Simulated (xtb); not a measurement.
# GFN2-xTB run of C4H10NSi+ (SMILES CC#CC[NH2+][SiH3])

Aim: an optimisation with harmonic vibrations of C4H10NSi+. 

The calculation is run with xtb 6.7.1.

1 further run of the same task is left out (set aside as unsound or not needed).

### Step 1. Starting point

C4H10NSi+ has 16 atoms, charge +1, and is taken as a singlet. SMILES: `CC#CC[NH2+][SiH3]`. Geometry: relaxed at GFN2-xTB. This is one conformer, not always the lowest. The run starts from this shape.

Bond lengths: C1–C2 1.437 Å, C2–C3 1.201 Å, C3–C4 1.448 Å, C4–N5 1.496 Å, N5–Si6 1.907 Å, C1–H7 1.089 Å, C1–H8 1.089 Å, C1–H9 1.089 Å, C4–H10 1.095 Å, C4–H11 1.093 Å, N5–H12 1.024 Å, N5–H13 1.023 Å, Si6–H14 1.457 Å, Si6–H15 1.457 Å, Si6–H16 1.453 Å. Some angles: C1–C2–C3 179.3°, C2–C3–C4 177.7°, C3–C4–N5 110.7°, C4–N5–Si6 114.5°, C2–C1–H7 109.5°, C2–C1–H8 110.3°, C2–C1–H9 110.0°, C3–C4–H10 109.4°, C3–C4–H11 110.2°, N5–C4–H10 109.5°.

### Step 2. An optimisation with harmonic vibrations at GFN2-xTB

Contents of .CHRG:

```
1
```

Contents of .UHF:

```
0
```

Contents of input.xyz:

```xyz
16
C4H10NSi
C      0.78655000    -1.85269000     2.38402000
C      0.81003000    -1.09357000     1.16417000
C      0.82343000    -0.47058000     0.13777000
C      0.89594000     0.29200000    -1.09060000
N     -0.07001000     1.43427000    -1.06060000
Si    -1.90604000     0.91971000    -1.08815000
H      1.10902000    -2.87309000     2.18310000
H     -0.22149000    -1.87659000     2.79516000
H      1.45996000    -1.40666000     3.11426000
H      1.91276000     0.67625000    -1.22061000
H      0.65126000    -0.34361000    -1.94532000
H      0.12611000     1.97822000    -0.21594000
H      0.13035000     2.05026000    -1.85217000
H     -1.97130000     0.24550000    -2.37772000
H     -2.52640000     2.23612000    -1.02344000
H     -2.01018000     0.08446000     0.09606000
```

Started as:

```
$ xtb input.xyz --ohess vtight --gfn 2 | tee xtb.out
```

What it wrote:

```text
* xtb version 6.7.1
[...]
          :  # basis functions                  40          :
[...]
          :  # electrons                        34          :
[...]
          :  Hamiltonian                  GFN2-xTB          :
[...]
          :  net charge                          1          :
          :  unpaired electrons                  0          :
[...]
   *** convergence criteria satisfied after 12 iterations ***
[...]
   *** GEOMETRY OPTIMIZATION CONVERGED AFTER 17 ITERATIONS ***
[...]
   *** convergence criteria satisfied after 3 iterations ***
[...]
         ::                     SUMMARY                     ::
         :::::::::::::::::::::::::::::::::::::::::::::::::::::
         :: total energy             -17.854647958068 Eh    ::
         :: gradient norm              0.000050252285 Eh/a0 ::
         :: HOMO-LUMO gap              3.730100513754 eV    ::
         ::.................................................::
         :: SCC energy               -18.172449174163 Eh    ::
         :: -> isotropic ES            0.104233049316 Eh    ::
         :: -> anisotropic ES         -0.006164126872 Eh    ::
         :: -> anisotropic XC          0.008068671220 Eh    ::
         :: -> dispersion             -0.008502408312 Eh    ::
         :: repulsion energy           0.317801216095 Eh    ::
         :: add. restraining           0.000000000000 Eh    ::
         :: total charge               1.000000000000 e     ::
         :::::::::::::::::::::::::::::::::::::::::::::::::::::
[...]
        17        2.0000           -0.5371640             -14.6170 (HOMO)
        18                         -0.4000853             -10.8869 (LUMO)
[...]
     #   Z          covCN         q      C6AA      α(0)
     1   6 C        3.754    -0.104    22.548     6.771
     2   6 C        1.961    -0.003    31.163     9.015
     3   6 C        1.965    -0.089    33.498     9.347
     4   6 C        3.745     0.002    20.609     6.476
     5   7 N        3.428    -0.209    25.529     7.504
     6  14 Si       3.576     0.523    97.929    19.030
     7   1 H        0.925     0.092     1.863     2.135
     8   1 H        0.925     0.082     1.959     2.189
     9   1 H        0.925     0.087     1.912     2.162
    10   1 H        0.924     0.093     1.846     2.125
    11   1 H        0.924     0.090     1.883     2.146
    12   1 H        0.859     0.223     0.998     1.565
    13   1 H        0.860     0.218     1.017     1.580
    14   1 H        0.920    -0.001     3.078     2.744
[...]
molecular dipole:
                 x           y           z       tot (Debye)
 q only:       -1.168       1.473      -1.208
   full:       -0.934       1.728      -1.275       5.952
molecular quadrupole (traceless):
[...]
 projected vibrational frequencies (cm⁻¹)
eigval :       -0.00    -0.00    -0.00     0.00     0.00     0.00
eigval :      -20.30    39.26    90.46   151.15   199.03   249.94
Molecule has no symmetry elements
It seems to be the C1 point group
eigval :      301.40   307.57   443.74   484.51   518.69   569.98
eigval :      689.04   722.40   724.82   774.04   797.81   938.90
eigval :      965.86  1006.22  1018.16  1080.80  1148.67  1218.93
eigval :     1250.40  1319.39  1385.34  1425.97  1428.29  1437.34
[...]
         ::                  THERMODYNAMIC                  ::
         :::::::::::::::::::::::::::::::::::::::::::::::::::::
         :: total free energy         -17.761920388153 Eh   ::
         ::.................................................::
         :: total energy              -17.854647958059 Eh   ::
         :: zero point energy           0.125756017697 Eh   ::
         :: G(RRHO) w/o ZPVE           -0.033028447790 Eh   ::
         :: G(RRHO) contrib.            0.092727569906 Eh   ::
         :::::::::::::::::::::::::::::::::::::::::::::::::::::
imag cut-off (cm-1) :    5.00
 found            1  significant imaginary frequency
 writing imag mode distorted coords to xtbhess.xyz
 for further optimization.
[...]
          | TOTAL ENERGY              -17.854647958059 Eh   |
          | TOTAL ENTHALPY            -17.719322883864 Eh   |
          | TOTAL FREE ENERGY         -17.761920388153 Eh   |
          | GRADIENT NORM               0.000050178837 Eh/α |
[...]
```

Standard error:

```text
normal termination of xtb
```

It took 1.3 s on 1 thread of Intel Xeon Platinum 8259CL at 2.50GHz (Skylake/Cascade Lake), shared host.

### Step 3. What came out

At GFN2-xTB:

```
                      quantity                 value
       total energy at the end          -17.85465 Eh
                   HOMO energy             -14.62 eV
                   LUMO energy             -10.89 eV
                 HOMO–LUMO gap               3.73 eV
             dispersion energy         -22.32 kJ/mol
mean polarisability (D4 model)            80.3 bohr³
    lowest harmonic wavenumber  20i cm⁻¹ (imaginary)
   highest harmonic wavenumber             3283 cm⁻¹
```

At the final geometry: Bond lengths: C1–C2 1.437 Å, C2–C3 1.201 Å, C3–C4 1.448 Å, C4–N5 1.496 Å, N5–Si6 1.907 Å, C1–H7 1.089 Å, C1–H8 1.089 Å, C1–H9 1.089 Å, C4–H10 1.095 Å, C4–H11 1.093 Å, N5–H12 1.024 Å, N5–H13 1.023 Å, Si6–H14 1.457 Å, Si6–H15 1.457 Å, Si6–H16 1.453 Å. Some angles: C1–C2–C3 179.3°, C2–C3–C4 177.7°, C3–C4–N5 110.7°, C4–N5–Si6 114.6°, C2–C1–H7 109.5°, C2–C1–H8 110.3°, C2–C1–H9 110.1°, C3–C4–H10 109.4°, C3–C4–H11 110.2°, N5–C4–H10 109.5°. 1 mode is imaginary (lowest 20i cm⁻¹); so small a value may be numerical noise or a very soft motion. Mulliken charges run from -0.21 on N5 to +0.52 on Si6.
